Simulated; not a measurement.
# C2H9NSSi, SMILES CN[SiH2]SC: a comparison of dispersion corrections

With the Python package of the program (0.2.0).

Typed at the interpreter:
```pycon
>>> import dft
>>> from ase import Atoms
>>> atoms = Atoms(["C", "N", "Si", "S", "C", "H", "H", "H", "H", "H", "H", "H", "H", "H"], positions=[
...     (2.4648, 0.4156, -0.1258),
...     (1.5535, -0.3996, 0.6605),
...     (-0.0549, -0.739, 0.246),
...     (-1.1216, 1.101, 0.1401),
...     (-2.8128, 0.5799, -0.2078),
...     (2.6578, -0.0298, -1.1079),
...     (2.0839, 1.4326, -0.2676),
...     (3.4234, 0.5003, 0.3968),
...     (2.0127, -1.2785, 0.8825),
...     (-0.062, -1.4181, -1.0665),
...     (-0.63, -1.6094, 1.2923),
...     (-3.1972, -0.0548, 0.5958),
...     (-3.4525, 1.4636, -0.2832),
...     (-2.865, 0.0363, -1.1554),
... ])
>>> system = dft.Crystal.molecule_from_ase(atoms)
>>> job = system.calculation().basis(gaussian="def2-SVP")
>>> for name in ["pbe0", "revpbe"]:
...     for correction in ("d3bj", "d4"):
...         data = job.functional(name, dispersion=correction).run(threads=1, backend="cpu").report
...         print(f"{name:8s} {correction:5s} total {data['free_energy_ev']:.5f} eV, of which dispersion {1000 * data['dispersion']['energy']['ev']:.2f} meV")
...
pbe0     d3bj  total -22404.80898 eV, of which dispersion -290.80 meV
pbe0     d4    total -22404.78813 eV, of which dispersion -269.95 meV
revpbe   d3bj  total -22411.89572 eV, of which dispersion -811.84 meV
revpbe   d4    total -22412.04633 eV, of which dispersion -962.44 meV
```

Caveats:
- Total energies depend on the basis set; only differences at equal settings carry meaning.
- The geometry is a force-field or estimated start, not a minimum of this method, and the basis set is short of its limit. D4 holds the three-body term, and d3bj doesn't.
- The whole script took 19 s on 1 thread of Arm Neoverse V2 (shared host), peak memory 0.32 GiB.
